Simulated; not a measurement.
# Li3SiGe: one candidate structure

Aim: relax Li3SiGe from this start, hexagonal perovskite (2H) type (P6_3/mmc, No. 194), and see where it ends.

Method: DFT PBE, scalar-relativistic, plane waves, PAW.

**1. The structure to begin with**

The structure is hexagonal, space group P6_3/mmc (No. 194). The conventional cell has a = 5.744 Å, b = 5.744 Å, c = 4.907 Å, α = 90.00°, β = 90.00°, γ = 120.00°. Around Li (site symmetry mm2) lie 2 Ge at 1.90 Å. Si (site symmetry -6m2) is surrounded by 12 Li at 2.88 to 3.08 Å. Ge (site symmetry -3m) has 6 Li at 1.90 Å in its first shell of neighbours.

Structure file:

```cif
data_structure
_symmetry_space_group_name_H-M 'P6_3/mmc'
_symmetry_Int_Tables_number 194
_cell_length_a 5.7440
_cell_length_b 5.7440
_cell_length_c 4.9074
_cell_angle_alpha 90.000
_cell_angle_beta 90.000
_cell_angle_gamma 120.000
_cell_volume 140.22
loop_
_atom_site_label
_atom_site_type_symbol
_atom_site_symmetry_multiplicity
_atom_site_Wyckoff_symbol
_atom_site_fract_x
_atom_site_fract_y
_atom_site_fract_z
_atom_site_occupancy
Li1 Li 6 h 0.14600 0.29200 0.25000 1
Si1 Si 2 d 0.33333 0.66667 0.75000 1
Ge1 Ge 2 a 0.00000 0.00000 0.50000 1
```

**2. Probe: one point at the start**

Input file input.yaml:

```yaml
crystal:
  lattice:
    - [5.7439754092, 0.0, 0.0]
    - [-2.8719877046, 4.9744286231, 0.0]
    - [0.0, 0.0, 4.9073750832]
  atoms:
    - { symbol: Li, position: [0.146, 0.2919999999, 0.25] }
    - { symbol: Li, position: [0.854, 0.146, 0.75] }
    - { symbol: Li, position: [0.854, 0.7080000001, 0.75] }
    - { symbol: Li, position: [0.146, 0.854, 0.25] }
    - { symbol: Li, position: [0.7080000001, 0.854, 0.25] }
    - { symbol: Li, position: [0.2919999999, 0.146, 0.75] }
    - { symbol: Si, position: [0.3333333333, 0.6666666667, 0.75] }
    - { symbol: Si, position: [0.6666666667, 0.3333333333, 0.25] }
    - { symbol: Ge, position: [0.0, 0.0, 0.5] }
    - { symbol: Ge, position: [0.0, 0.0, 0.0] }
basis:
  ecutwfc: 420
kpoints:
  mp_grid: { grid: [6, 6, 4] }
hamiltonian:
  xc: pbe
scf:
  occupations: { method: gaussian, width: 0.1 }
  lower_state_search: "off"
output:
  forces: true
  stress: true
  eigenvalues: true
```

Launch:

```sh
dft run input.yaml --threads 1 --pin off --max-ram 2560MiB --backend cpu --events-out ev --progress --plain --runs-dir out
```

The log of the run, cut to the lines that bear on the results:

```text
Warning: RAYON_NUM_THREADS=1 ignored (pool sized by the plan → 1); use --threads N
[...]
Pseudopotentials: kind: paw
Pseudopotential: Li, paw, valence charge 3, recommended cutoff 420 eV (normal), Li.paw
Pseudopotential: Si, paw, valence charge 4, recommended cutoff 420 eV (normal), Si.paw
Pseudopotential: Ge, paw, valence charge 14, recommended cutoff 420 eV (normal), Ge.paw
Functional definition: PBE
[...]
Crystal: 10 atoms, lattice volume = 140.218 Å³
Basis set: ecut = 420 eV, 2777 PW (Γ), exchange–correlation on 80×80×72 points (8 copies of the dense FFT grid, shifted against one another)
Bands: 37, of which v1, the nominal top of the filled ones, is band 27 counted from 1 (26 counted from 0)
[...]
Entropy (-TS):   -0.012635 eV (-1.263 meV/atom)
Fermi energy:    6.398222 eV
[...]
--- Forces (eV/Å), atoms counted from 1 ---
  atom   1  Li     0.00000000     7.17394557     0.00000000
  atom   2  Li    -6.21281911     3.58697279     0.00000000
  atom   3  Li    -0.00000000    -7.17394557     0.00000000
  atom   4  Li     6.21281911    -3.58697279     0.00000000
  atom   5  Li    -6.21281911    -3.58697279     0.00000000
  atom   6  Li     6.21281911     3.58697279     0.00000000
  atom   7  Si     0.00000000    -0.00000000     0.00000000
  atom   8  Si    -0.00000000     0.00000000     0.00000000
[...]
--- Stress (GPa, compression-positive) ---
       29.988837       0.000000       0.000000
       -0.000000      29.988837       0.000000
        0.000000       0.000000      43.357548
  P = ⅓ Tr σ = 34.4451 GPa (344.451 kbar)
--- Band table (eV; the first three rows and the last of 21) ---
[...]
```

It took 7.4 s on 1 thread of Arm Neoverse V2, shared host; peak memory 0.41 GiB.

From the probe: pressure 34.4 GPa, largest force 7.17 eV/Å, gap on this mesh none (metal). With stress or forces this large, a rough relaxation on a coarse mesh goes ahead of the careful one.

**3. A loose first relaxation**

input.yaml, as its differences from that of step 2:

```diff
@@ -29 +29,6 @@
   eigenvalues: true
+relax:
+  adjacent_minimum: "off"
+  f_tol: 0.04
+  max_steps: 70
+  cell: { stress_tol: 0.4 }
```

Launch:

```sh
dft run input.yaml --threads 1 --pin off --max-ram 2560MiB --backend cpu --events-out ev --progress --plain --runs-dir out
```

The log of the run:

```text
Warning: RAYON_NUM_THREADS=1 ignored (pool sized by the plan → 1); use --threads N
Engine: dft, aarch64-unknown-linux-gnu
Pseudopotentials: kind: paw
Pseudopotential: Li, paw, valence charge 3, recommended cutoff 420 eV (normal), Li.paw
Pseudopotential: Si, paw, valence charge 4, recommended cutoff 420 eV (normal), Si.paw
Pseudopotential: Ge, paw, valence charge 14, recommended cutoff 420 eV (normal), Ge.paw
Functional definition: PBE
  parameter kappa = 0.804
  parameter beta = 0.06672455060314922
  exchange = pbe_x(kappa = kappa, mu = beta*pi^2/3)
  correlation = pbe_c(beta = beta)
Crystal: 10 atoms, lattice volume = 140.218 Å³
Basis set: ecut = 420 eV, 2777 PW (Γ), exchange–correlation on 80×80×72 points (8 copies of the dense FFT grid, shifted against one another)
Bands: 37, of which v1, the nominal top of the filled ones, is band 27 counted from 1 (26 counted from 0)
Symmetry: 24 space group operations
Space group: P63/mmc (ITA 194), of the structure as read, at distance tolerance 5.2e-5 Å
k-points: 21 of 144
Non-local potential: Li, projectors of the file, l = 0: 3, l = 1: 2, l = 2: 1
Non-local potential: Si, projectors of the file, l = 0: 2, l = 1: 2, l = 2: 2
Non-local potential: Ge, projectors of the file, l = 0: 2, l = 1: 2, l = 2: 3, l = 3: 1
PAW form: soft (Blöchl's): semilocal exchange-correlation on the pseudo side does not see the compensation charge
PAW one-centre angular grid: Li, 110 points (default); XC on 64 Gauss nodes
PAW one-centre angular grid: Si, 110 points (default); XC on 64 Gauss nodes
PAW one-centre angular grid: Ge, 590 points (default); XC on 64 Gauss nodes
Initial density: superposition of atomic densities (neutral atoms: chi_scale 0, normalization atom), corrected by the library's trained network
Initial wavefunctions: pseudopotential atomic-orbital guess
Functional: x = pbe(κ = 0.804, μ = 0.2195149727645171), c = pbe(β = 0.06672455060314922)
SCF iter   1: F=—  HF=-11076.254095 eV  |F-HF|=—  |Δ(HF+E_count)|=         —  Δρ=5.44e-3  dr2=8.92e-2  ethr=1.77e-3  ⟨swp⟩=7.7  Hψ=3675  notcnv=0  defer=13
preconditioner: auto → Resta (q_TF=auto, 2.327 Å⁻¹)  ε∞=4.6  [insulator: Δε(μ)=0.158 eV  Ē_g=7.778 eV  σ=0.100 eV  W_gap=0.54  n_scr=26 (ndim 8)  ℏωp=14.7 eV  f_vac=0.000  D(μ)=2.44/eV (n_scr^D=8)  ε∞_Penn≈4.6]
SCF iter   2: F=—  HF=-11076.238832 eV  |F-HF|=—  |Δ(HF+E_count)|=   1.53e-2  Δρ=2.90e-3  dr2=2.78e-2  ethr=1.65e-4  ⟨swp⟩=1.0  Hψ=945  notcnv=0  defer=12
preconditioner: auto → Kerker (q_TF=auto, 2.327 Å⁻¹)  [metal: Δε(μ)=0.120 eV  Ē_g=7.770 eV  σ=0.100 eV  W_gap=0.48  n_scr=26 (ndim 8)  ℏωp=14.7 eV  f_vac=0.000  D(μ)=2.47/eV (n_scr^D=8)]
SCF iter   3: F=—  HF=-11076.234828 eV  |F-HF|=—  |Δ(HF+E_count)|=   4.00e-3  Δρ=4.87e-4  dr2=2.87e-4  ethr=5.16e-5  ⟨swp⟩=2.0  Hψ=823  notcnv=0  defer=12
SCF iter   4: F=—  HF=-11076.234713 eV  |F-HF|=—  |Δ(HF+E_count)|=   1.15e-4  Δρ=2.60e-4  dr2=1.16e-4  ethr=5.32e-7  ⟨swp⟩=2.0  Hψ=1123  notcnv=0  defer=12
SCF iter   5: F=—  HF=-11076.234716 eV  |F-HF|=—  |Δ(HF+E_count)|=   3.09e-6  Δρ=1.16e-4  dr2=2.95e-5  ethr=2.15e-7  ⟨swp⟩=2.7  Hψ=1143  notcnv=0  defer=12
SCF iter   6: F=—  HF=-11076.234691 eV  |F-HF|=—  |Δ(HF+E_count)|=   2.51e-5  Δρ=2.51e-5  dr2=1.61e-6  ethr=5.46e-8  ⟨swp⟩=2.3  Hψ=1021  notcnv=0  defer=12
SCF iter   7: F=-11076.234691 eV  HF=-11076.234691 eV  |F-HF|=5.90e-9  |Δ(HF+E_count)|=   6.54e-8  Δρ=4.72e-6  dr2=6.60e-8  ethr=1.85e-10  ⟨swp⟩=8.6  Hψ=3712  notcnv=0
SCF 1 converged in 7 iterations: F = -11076.234691 eV  dr2 = 6.60e-8
relax step   1: F+E_penalty+E_count = -11076.23469095 eV  Δ(F+E_penalty+E_count) = +0.000e0 eV  max|allowed force component| = 7.174e0 eV/Å  Δτ_max = 0.0000 Å  P = +34.445 GPa  Ω = 140.218 Å³  (7 SCF iters, dr2 threshold 1.00e-7 eV, accepted)
Crystal: 10 atoms, lattice volume = 133.828 Å³
Basis set: ecut = 420 eV, 2633 PW (Γ), exchange–correlation on 80×80×72 points (8 copies of the dense FFT grid, shifted against one another)
Initial density: handed on by an earlier stage of this run
Initial wavefunctions: those handed on with the density
SCF iter   1: F=—  HF=-11082.681233 eV  |F-HF|=—  |Δ(HF+E_count)|=         —  Δρ=2.50e-2  dr2=3.48e0  ethr=3.10e-3  ⟨swp⟩=6.7  Hψ=2993  notcnv=0  defer=6
preconditioner: auto → Kerker (q_TF=auto, 2.345 Å⁻¹)  [metal: Δε(μ)=0.017 eV  Ē_g=7.673 eV  σ=0.100 eV  W_gap=0.10  n_scr=26 (ndim 8)  ℏωp=15.1 eV  f_vac=0.000  D(μ)=3.02/eV (n_scr^D=20)]
SCF iter   2: F=—  HF=-11082.133532 eV  |F-HF|=—  |Δ(HF+E_count)|=   5.48e-1  Δρ=1.22e-2  dr2=8.05e-1  ethr=3.10e-3  ⟨swp⟩=2.0  Hψ=1049  notcnv=0  defer=83
SCF iter   3: F=—  HF=-11081.952937 eV  |F-HF|=—  |Δ(HF+E_count)|=   1.81e-1  Δρ=3.82e-3  dr2=4.98e-2  ethr=1.49e-3  ⟨swp⟩=2.6  Hψ=1094  notcnv=0  defer=85
SCF iter   4: F=—  HF=-11081.937231 eV  |F-HF|=—  |Δ(HF+E_count)|=   1.57e-2  Δρ=1.67e-3  dr2=8.20e-3  ethr=9.22e-5  ⟨swp⟩=2.1  Hψ=1344  notcnv=0  defer=78
SCF iter   5: F=—  HF=-11081.934304 eV  |F-HF|=—  |Δ(HF+E_count)|=   2.93e-3  Δρ=4.56e-4  dr2=5.35e-4  ethr=1.52e-5  ⟨swp⟩=2.0  Hψ=1138  notcnv=0  defer=78
SCF iter   6: F=—  HF=-11081.934260 eV  |F-HF|=—  |Δ(HF+E_count)|=   4.43e-5  Δρ=1.18e-4  dr2=3.23e-5  ethr=9.92e-7  ⟨swp⟩=2.0  Hψ=917  notcnv=0  defer=78
SCF iter   7: F=—  HF=-11081.934256 eV  |F-HF|=—  |Δ(HF+E_count)|=   3.40e-6  Δρ=2.70e-5  dr2=1.28e-6  ethr=5.98e-8  ⟨swp⟩=2.7  Hψ=1192  notcnv=0  defer=78
SCF iter   8: F=-11081.934256 eV  HF=-11081.934256 eV  |F-HF|=4.93e-9  |Δ(HF+E_count)|=   3.21e-8  Δρ=6.26e-6  dr2=6.07e-8  ethr=1.85e-9  ⟨swp⟩=10.9  Hψ=3517  notcnv=0
SCF 2 converged in 8 iterations: F = -11081.934256 eV  dr2 = 6.07e-8
relax step   2: F+E_penalty+E_count = -11081.93425650 eV  Δ(F+E_penalty+E_count) = -5.700e0 eV  max|allowed force component| = 4.390e0 eV/Å  Δτ_max = 0.1970 Å  P = +25.369 GPa  Ω = 133.828 Å³  energy of the carried Pulay correction = +7.080e-4 eV  (8 SCF iters, dr2 threshold 1.00e-6 eV, accepted)
Crystal: 10 atoms, lattice volume = 148.741 Å³
Basis set: ecut = 420 eV, 2885 PW (Γ), exchange–correlation on 80×80×72 points (8 copies of the dense FFT grid, shifted against one another)
SCF iter   1: F=—  HF=-11087.928639 eV  |F-HF|=—  |Δ(HF+E_count)|=         —  Δρ=2.79e-2  dr2=5.66e0  ethr=3.10e-3  ⟨swp⟩=7.1  Hψ=3040  notcnv=0  defer=5
preconditioner: auto → Kerker (q_TF=auto, 2.304 Å⁻¹)  [metal: Δε(μ)=0.010 eV  Ē_g=7.204 eV  σ=0.100 eV  W_gap=0.05  n_scr=26 (ndim 8)  ℏωp=14.3 eV  f_vac=0.000  D(μ)=3.53/eV (n_scr^D=20)]
SCF iter   2: F=—  HF=-11087.086901 eV  |F-HF|=—  |Δ(HF+E_count)|=   8.42e-1  Δρ=1.34e-2  dr2=1.32e0  ethr=3.10e-3  ⟨swp⟩=2.2  Hψ=1060  notcnv=0  defer=79
SCF iter   3: F=—  HF=-11086.813638 eV  |F-HF|=—  |Δ(HF+E_count)|=   2.73e-1  Δρ=4.44e-3  dr2=6.95e-2  ethr=2.44e-3  ⟨swp⟩=2.3  Hψ=987  notcnv=0  defer=80
SCF iter   4: F=—  HF=-11086.795775 eV  |F-HF|=—  |Δ(HF+E_count)|=   1.79e-2  Δρ=2.15e-3  dr2=1.28e-2  ethr=1.29e-4  ⟨swp⟩=2.1  Hψ=1363  notcnv=0  defer=79
SCF iter   5: F=—  HF=-11086.789576 eV  |F-HF|=—  |Δ(HF+E_count)|=   6.20e-3  Δρ=5.67e-4  dr2=8.40e-4  ethr=2.37e-5  ⟨swp⟩=2.0  Hψ=1136  notcnv=0  defer=79
SCF iter   6: F=—  HF=-11086.789432 eV  |F-HF|=—  |Δ(HF+E_count)|=   1.44e-4  Δρ=1.60e-4  dr2=4.91e-5  ethr=1.56e-6  ⟨swp⟩=2.3  Hψ=1019  notcnv=0  defer=79
SCF iter   7: F=—  HF=-11086.789435 eV  |F-HF|=—  |Δ(HF+E_count)|=   2.59e-6  Δρ=3.12e-5  dr2=1.75e-6  ethr=9.09e-8  ⟨swp⟩=2.1  Hψ=956  notcnv=0  defer=79
SCF iter   8: F=-11086.789435 eV  HF=-11086.789435 eV  |F-HF|=8.29e-9  |Δ(HF+E_count)|=   5.60e-8  Δρ=6.93e-6  dr2=8.52e-8  ethr=1.85e-9  ⟨swp⟩=10.9  Hψ=3635  notcnv=0
SCF 3 converged in 8 iterations: F = -11086.789435 eV  dr2 = 8.52e-8
relax step   3: F+E_penalty+E_count = -11086.78943465 eV  Δ(F+E_penalty+E_count) = -4.855e0 eV  max|allowed force component| = 1.571e0 eV/Å  Δτ_max = 0.1916 Å  P = +9.470 GPa  Ω = 148.741 Å³  energy of the carried Pulay correction = -8.955e-4 eV  (8 SCF iters, dr2 threshold 1.00e-6 eV, accepted)
[... 12 lines left out ...]
relax step   4: F+E_penalty+E_count = -11088.16539662 eV  Δ(F+E_penalty+E_count) = -1.376e0 eV  max|allowed force component| = 4.881e-1 eV/Å  Δτ_max = 0.1045 Å  P = +3.821 GPa  Ω = 160.878 Å³  energy of the carried Pulay correction = -2.084e-3 eV  (7 SCF iters, dr2 threshold 1.00e-6 eV, accepted)
[... 12 lines left out ...]
relax step   5: F+E_penalty+E_count = -11088.52305027 eV  Δ(F+E_penalty+E_count) = -3.577e-1 eV  max|allowed force component| = 8.090e-2 eV/Å  Δτ_max = 0.0447 Å  P = +1.177 GPa  Ω = 173.017 Å³  energy of the carried Pulay correction = -3.181e-3 eV  (7 SCF iters, dr2 threshold 1.00e-6 eV, accepted)
[... 10 lines left out ...]
relax step   6: F+E_penalty+E_count = -11088.54529105 eV  Δ(F+E_penalty+E_count) = -2.224e-2 eV  max|allowed force component| = 3.537e-2 eV/Å  Δτ_max = 0.0035 Å  P = +0.270 GPa  Ω = 177.934 Å³  energy of the carried Pulay correction = -3.602e-3 eV  (5 SCF iters, dr2 threshold 1.00e-6 eV, accepted)
[... 11 lines left out ...]
relax step   7: F+E_penalty+E_count = -11088.54646394 eV  Δ(F+E_penalty+E_count) = -1.173e-3 eV  max|allowed force component| = 2.030e-2 eV/Å  Δτ_max = 0.0068 Å  P = -0.029 GPa  Ω = 178.977 Å³  energy of the carried Pulay correction = -3.689e-3 eV  (6 SCF iters, dr2 threshold 5.80e-7 eV, accepted)
Basis set: ecut = 420 eV, 3497 PW (Γ), exchange–correlation on 90×90×72 points (8 copies of the dense FFT grid, shifted against one another)
Initial wavefunctions: pseudopotential atomic-orbital guess (no wavefunctions were taken with the density)
iter 1 solved again at ethr=1.30e-6 eV; its pass at ethr=3.10e-3 eV (dr2=7.00e-4 eV) is discarded
SCF iter   1: F=—  HF=-11088.468540 eV  |F-HF|=—  |Δ(HF+E_count)|=         —  Δρ=3.05e-3  dr2=5.62e-4  ethr=1.30e-6  ⟨swp⟩=2.0  Hψ=5276  notcnv=0
preconditioner: auto → Kerker (q_TF=auto, 2.234 Å⁻¹)  [metal: Δε(μ)=0.019 eV  Ē_g=6.753 eV  σ=0.100 eV  W_gap=0.11  n_scr=26 (ndim 8)  ℏωp=13.0 eV  f_vac=0.000  D(μ)=5.73/eV (n_scr^D=44)]
SCF iter   2: F=—  HF=-11088.546870 eV  |F-HF|=—  |Δ(HF+E_count)|=   7.83e-2  Δρ=1.55e-3  dr2=1.38e-4  ethr=1.04e-6  ⟨swp⟩=2.0  Hψ=1223  notcnv=0
SCF iter   3: F=—  HF=-11088.570020 eV  |F-HF|=—  |Δ(HF+E_count)|=   2.32e-2  Δρ=5.03e-4  dr2=2.25e-5  ethr=2.55e-7  ⟨swp⟩=3.0  Hψ=1253  notcnv=0
SCF iter   4: F=—  HF=-11088.572565 eV  |F-HF|=—  |Δ(HF+E_count)|=   2.54e-3  Δρ=2.85e-5  dr2=1.89e-6  ethr=4.16e-8  ⟨swp⟩=2.0  Hψ=1218  notcnv=0
SCF iter   5: F=—  HF=-11088.572554 eV  |F-HF|=—  |Δ(HF+E_count)|=   1.06e-5  Δρ=1.10e-5  dr2=3.30e-7  ethr=3.49e-9  ⟨swp⟩=2.0  Hψ=1133  notcnv=0
SCF iter   6: F=—  HF=-11088.572555 eV  |F-HF|=—  |Δ(HF+E_count)|=   2.08e-7  Δρ=3.24e-6  dr2=4.07e-8  ethr=6.12e-10  ⟨swp⟩=2.8  Hψ=1217  notcnv=0
SCF iter   7: F=-11088.572555 eV  HF=-11088.572555 eV  |F-HF|=2.36e-11  |Δ(HF+E_count)|=   1.22e-8  Δρ=5.13e-7  dr2=5.64e-10  ethr=1.19e-11  ⟨swp⟩=5.3  Hψ=2627  notcnv=0
SCF 8 converged in 7 iterations: F = -11088.572555 eV  dr2 = 5.64e-10
relax step   8: F+E_penalty+E_count = -11088.57255453 eV  Δ(F+E_penalty+E_count) = -2.609e-2 eV  max|allowed force component| = 2.048e-2 eV/Å  Δτ_max = 0.0000 Å  P = +0.240 GPa  Ω = 178.977 Å³  stress off target by 3.78e-1 GPa  SCF on the basis re-selected at this cell (its energy is not comparable with the rows above)  (7 SCF iters)
basis re-selected at this cell: Δ(F+E_penalty+E_count) = -2.609e-2 eV, ΔP = +0.270 GPa vs the last step (what re-selecting the basis moved, of the pressure what is left beyond the Pulay correction that the steps carried, after the strain that the cell walked since its last selection, with what the two solves' SCF thresholds leave and, on support functions, any second-order correction that the steps lacked; it is no measure of the basis error at this ecutwfc). The dense FFT grid was sized anew with the basis: this SCF ran on 45×45×36 points, the steps before it on 40×40×36, so part of this shift can come from that change (see relax.cell in the input reference). This SCF's stress stands 3.78e-1 GPa from its target on what of the cell is left free (relax.cell.stress_tol is 4.00e-1 GPa) and its largest allowed force component is 2.05e-2 eV/Å (relax.f_tol is 4.00e-2 eV/Å): within both
SCF converged after 7 iterations
Free energy (F): -11088.572555 eV
Harris-Foulkes:  -11088.572555 eV  (|F-HF|=2.36e-11)
Internal energy: -11088.543861 eV  (E = F + TS)
E sigma→0 (E₀):  -11088.558208 eV
Entropy (-TS):   -0.028694 eV (-2.869 meV/atom)
Fermi energy:    4.386381 eV
--- Per-component energies (eV) ---
  E_band       = -886.150122
  E_kinetic    = 426.974413
  E_local      = -7252.434356  (includes V_loc(G=0)·N_el)
  E_nonlocal   = 684.880510
  E_hartree    = 3125.916818
  E_xc         = -322.689525
  E_vxc        = -301.074103  (∫ρ·V_xc dr)
  E_paw        = -5184.735895  (= ΣΔE_a)
  E_vpaw       = -696.330582  (= ΣTr[D̂ρ^β])
  E_aug_tail   = 0.000707  (compensation charges beyond the density's cutoff)
  E_ewald      = -2566.456532
  E_smearing   = -0.028694  (= −TS)
  E_closure    = 0.000000  (closes the sum)
  Σ components = -11088.572555   (vs F -11088.572555, Δ=0.00e0)
--- Forces (eV/Å), atoms counted from 1 ---
  atom   1  Li     0.00000000    -0.02048109     0.00000000
  atom   2  Li     0.01773714    -0.01024054     0.00000000
  atom   3  Li     0.00000000     0.02048109     0.00000000
  atom   4  Li    -0.01773714     0.01024054     0.00000000
  atom   5  Li     0.01773714     0.01024054     0.00000000
  atom   6  Li    -0.01773714    -0.01024054     0.00000000
  atom   7  Si     0.00000000     0.00000000     0.00000000
  atom   8  Si     0.00000000    -0.00000000     0.00000000
  atom   9  Ge     0.00000000     0.00000000     0.00000000
  atom  10  Ge     0.00000000     0.00000000     0.00000000
  max |Σ_I F_I| component: 2.66e-17 eV/Å
--- Stress (GPa, compression-positive) ---
        0.378366      -0.000000       0.000000
        0.000000       0.378366       0.000000
        0.000000       0.000000      -0.035415
  P = ⅓ Tr σ = 0.2404 GPa (2.404 kbar)
--- Band table (eV; the first three rows and the last of 21) ---
  k-point 0: bands = ["-41.7916", "-41.7867", "-41.7607", "-41.7607", "-41.7586", "-41.7586", "-20.0422", "-19.8866", "-19.8866", "-19.8104", "-19.8104", "-19.7909", "-19.7909", "-19.7112", "-19.7112", "-19.6067", "-6.0850", "-2.7405", "-1.9374", "-0.5009", "0.6556", "1.3122", "1.3122", "2.3509", "2.3509", "3.4757", "4.5465", "5.6782", "5.6782", "5.7863", "5.7863", "6.0758", "7.2039", "8.6378", "8.6378", "9.2019", "9.2019"]
  k-point 1: bands = ["-41.7909", "-41.7875", "-41.7604", "-41.7604", "-41.7589", "-41.7589", "-19.9784", "-19.8621", "-19.8621", "-19.8068", "-19.8068", "-19.7945", "-19.7945", "-19.7366", "-19.7366", "-19.6704", "-5.7280", "-2.9294", "-2.5449", "-1.6027", "1.6052", "1.6052", "2.2988", "2.4874", "2.4874", "3.4777", "3.9320", "4.7303", "4.7303", "5.1148", "5.1148", "7.8014", "8.7948", "8.7948", "8.8938", "9.8808", "10.3745"]
  k-point 2: bands = ["-41.7892", "-41.7892", "-41.7597", "-41.7597", "-41.7597", "-41.7597", "-19.8243", "-19.8243", "-19.8092", "-19.8092", "-19.8092", "-19.8092", "-19.7912", "-19.7912", "-19.7912", "-19.7912", "-4.6531", "-4.6531", "-2.0696", "-2.0696", "2.3039", "2.3039", "2.3039", "2.3039", "2.4538", "2.4538", "4.2488", "4.2488", "4.2488", "4.2488", "7.6714", "7.6714", "9.4200", "9.4200", "9.4200", "9.4200", "10.8625"]
  k-point 20: bands = ["-41.7889", "-41.7889", "-41.7600", "-41.7600", "-41.7597", "-41.7597", "-19.8243", "-19.8243", "-19.8092", "-19.8092", "-19.8092", "-19.8092", "-19.7912", "-19.7912", "-19.7912", "-19.7912", "-4.5241", "-4.5241", "-2.4354", "-2.4354", "1.3361", "1.3361", "3.1814", "3.1814", "3.4923", "3.4923", "3.6586", "3.6586", "5.9300", "5.9300", "7.6405", "7.6405", "8.5632", "8.5632", "8.6258", "8.6258", "9.2849"]
--- Relaxed structure (7 steps of the walk, 7 accepted, 1 SCFs on fresh bases) ---
  F+E_penalty+E_count = -11088.57255453 eV   max|allowed force component| = 2.048e-2 eV/Å   (the final SCF, on the basis selected at the relaxed cell)
  cell:  # Å, volume = 178.9771 Å³
    - [6.4632568485047335, 0.0, 0.0]
    - [-3.2316284242523667, 5.597344621988849, 0.0]
    - [0.0, 0.0, 4.947251327659112]
  atoms:
    - { symbol: Li, position: [0.20108778279648717, 0.40217556559297435, 0.25] }
    - { symbol: Li, position: [0.7989122172035128, 0.20108778279648717, 0.75] }
    - { symbol: Li, position: [0.7989122172035129, 0.5978244344070258, 0.75] }
    - { symbol: Li, position: [0.20108778279648726, 0.798912217203513, 0.25] }
    - { symbol: Li, position: [0.5978244344070257, 0.798912217203513, 0.25] }
    - { symbol: Li, position: [0.40217556559297435, 0.20108778279648717, 0.75] }
    - { symbol: Si, position: [0.33333333333333337, 0.6666666666666669, 0.75] }
    - { symbol: Si, position: [0.6666666666666667, 0.33333333333333337, 0.25] }
    - { symbol: Ge, position: [5.085227512309727e-19, 5.187331784273417e-19, 0.5] }
    - { symbol: Ge, position: [5.085227512309724e-19, 5.187331784273411e-19, 1.7660530533751642e-35] }
```

Wall time 68 s (1 thread of Arm Neoverse V2, shared host); peak memory 0.47 GiB.

Relaxation path:

| step | energy from step 1 (eV/cell) | largest force component (eV/Å) | pressure (GPa) | volume (Å³) |
| --- | --- | --- | --- | --- |
| 1 | 0.0000 | 7.1739 | 34.45 | 140.22 |
| 2 | -5.6996 | 4.3904 | 25.37 | 133.83 |
| 3 | -10.5547 | 1.5711 | 9.47 | 148.74 |
| 4 | -11.9307 | 0.4881 | 3.82 | 160.88 |
| 5 | -12.2884 | 0.0809 | 1.18 | 173.02 |
| 6 | -12.3106 | 0.0354 | 0.27 | 177.93 |
| 7 | -12.3118 | 0.0203 | -0.03 | 178.98 |
| 8 | -12.3379 | 0.0205 | 0.24 | 178.98 |

Step 1 is the start. Step 8 repeats the geometry before it on a plane-wave basis chosen anew for that cell, so its energy need not be comparable with the rows above.

|  | before | after | change |
| --- | --- | --- | --- |
| a (Å) | 5.744 | 6.463 | +12.5 % |
| b (Å) | 5.744 | 6.463 | +12.5 % |
| c (Å) | 4.907 | 4.947 | +0.8 % |
| volume (Å³/atom) | 14.02 | 17.90 | +27.6 % |
| shortest distance (Å) | 1.901 | 2.474 | +30.1 % |
| space group (0.01 Å) | P6_3/mmc | P6_3/mmc | same |

The run keeps the 24 symmetry operations of the start, so it could not have lowered the symmetry.

(Part 1 of 2 ends here.)
